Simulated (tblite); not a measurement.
# C2H10O2SSi2: the cost of one run

The runs use tblite 0.8.0 and PySCF 2.14.0, with density-fitted response routines of our own; the level of theory stands in each step. All values are computed, except where a source is named. Atoms count from 0, in the outputs and in this text.

## (1) Starting geometry

17 atoms, charge 0, multiplicity 1; geometry from: force field or distance geometry start.

Bonds of the start (Å): C0–S1 1.80, S1–C2 1.82, C2–O3 1.39, O3–Si4 1.75, Si4–O5 1.71, O5–Si6 1.73, C0–H7 1.12, C0–H8 1.11, C0–H9 1.11, C2–H10 1.10, C2–H11 1.13, Si4–H12 1.46, Si4–H13 1.46, Si6–H14 1.47, Si6–H15 1.44, Si6–H16 1.47.

## (2) Relaxing the molecule with GFN2-xTB

Job settings and geometry (Å):

```
{"job": {"kind": "relax", "xc": "GFN2-xTB", "basis": "xTB"}, "charge": 0, "multiplicity": 1}
C     -2.889200     1.380000     0.371100
S     -2.599900    -0.045600    -0.686700
C     -1.127200    -0.995500    -0.203100
O      0.053800    -0.282100    -0.401500
Si     1.294400    -1.390100     0.127500
O      2.546400    -0.475600     0.857600
Si     2.813100     0.874300    -0.195800
H     -3.469100     1.048700     1.275500
H     -1.973900     1.918200     0.682000
H     -3.596600     2.050400    -0.169100
H     -1.137700    -1.346700     0.844000
H     -1.032500    -1.934800    -0.821200
H      1.884100    -2.097900    -1.007500
H      0.699900    -2.365000     1.042500
H      1.660400     0.970100    -1.102200
H      4.018400     0.610500    -0.944000
H      2.848500     2.093000     0.619900
```

On the command line:

```console
$ OMP_NUM_THREADS=1 python probes_run.py task.json out
```

This one command runs all jobs of the session in turn.

**Question.** How long does this first job take on 1 thread of Intel Xeon at 2.50GHz, shared host, and how much memory does it need?

About 7.9 s, with a peak of 0.18 GiB.
